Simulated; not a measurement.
Debugging vertical spin-state energies of CH7FOSi2, SMILES FC[SiH2]O[SiH3] (unnamed code through its Python package).

The cells in order, each with its output:

**Cell 1**
```python
import warnings

import dft
```

**Cell 2**
```python
config = {
    "basis": "6-31G*",
    "xc": "PBE",
}

GEOMETRY = """
F    -1.80080    0.01720    1.01920
C    -1.42480    1.15710    0.31980
Si   -0.27460    0.64540   -1.01900
O     1.18600   -0.13440   -0.46140
Si    1.48270   -1.44620    0.48950
H    -2.30430    1.67150   -0.09300
H    -0.92560    1.83840    1.04480
H    -0.88280   -0.21230   -2.00330
H     0.21200    1.86200   -1.71260
H     1.11100   -1.12610    1.93160
H     0.73920   -2.64010    0.05920
H     2.95890   -1.68770    0.45910
"""
```

**Cell 3**
```python
warnings.simplefilter("ignore", dft.DeckWarning)
```

**Cell 4**
```python
molecule = dft.Crystal.molecule()
for line in GEOMETRY.strip().splitlines():
    symbol, *xyz = line.split()
    molecule = molecule.atom(symbol, [float(v) for v in xyz])
```

**Cell 5**
```python
job = (
    molecule.calculation()
    .basis(gaussian=config["basis"])
    .functional(config["xc"])
)
found = {}
for unpaired in [0, 2]:
    report = job.spin("collinear", total=unpaired).run(outdir="tmp", threads=1).report
    s = unpaired / 2
    found[unpaired] = report["free_energy_ev"]
    print(f"2S+1 = {unpaired + 1}: E = {found[unpaired]:.5f} eV, <S^2> = {abs(report['mean_field']['state']['spin_squared']):.3f} (pure state {s * (s + 1):.2f})")
lowest = min(found, key=found.get)
for unpaired, e in found.items():
    print(f"multiplicity {unpaired + 1}: {96.485332 * (e - found[lowest]):.1f} kJ/mol above the lowest")
```
Output:
```text
Traceback (most recent call last):
  File "<cell 5>", line 8, in <module>
    report = job.spin("collinear", total=unpaired).run(outdir="tmp", threads=1).report
             ~~~~~~~~~~~~~~~~~~~~~~~~~~~~~~~~~~~~~~~~~^^^^^^^^^^^^^^^^^^^^^^^^^
TypeError: Calculation.run() got an unexpected keyword argument 'outdir'
```

Find the fault and give the corrected session.

The fault: run() has no such keyword. The change:

```diff
--- before
+++ after
@@
 for unpaired in [0, 2]:
-    report = job.spin("collinear", total=unpaired).run(outdir="tmp", threads=1).report
+    report = job.spin("collinear", total=unpaired).run(threads=1).report
     s = unpaired / 2
```

Notebook, run cell by cell (the value of a cell's last expression is shown):

(earlier cells as before)

In [5]:
```python
job = (
    molecule.calculation()
    .basis(gaussian=config["basis"])
    .functional(config["xc"])
)
found = {}
for unpaired in [0, 2]:
    report = job.spin("collinear", total=unpaired).run(threads=1).report
    s = unpaired / 2
    found[unpaired] = report["free_energy_ev"]
    print(f"2S+1 = {unpaired + 1}: E = {found[unpaired]:.5f} eV, <S^2> = {abs(report['mean_field']['state']['spin_squared']):.3f} (pure state {s * (s + 1):.2f})")
lowest = min(found, key=found.get)
for unpaired, e in found.items():
    print(f"multiplicity {unpaired + 1}: {96.485332 * (e - found[lowest]):.1f} kJ/mol above the lowest")
```
```text
2S+1 = 1: E = -21655.45001 eV, <S^2> = 0.000 (pure state 0.00)
2S+1 = 3: E = -21649.70237 eV, <S^2> = 2.002 (pure state 2.00)
multiplicity 1: 0.0 kJ/mol above the lowest
multiplicity 3: 554.6 kJ/mol above the lowest
```

Total energies depend on the basis set; only differences at equal settings carry meaning. The geometry is a force-field or estimated start, not a minimum of this method, and the basis set is short of its limit. All parts are taken at fixed geometry, without zero-point energy. Wall time of the script: 14 s on 1 thread of AMD EPYC 9B14 (Zen 4), with other jobs on the host, peak memory 0.25 GiB.
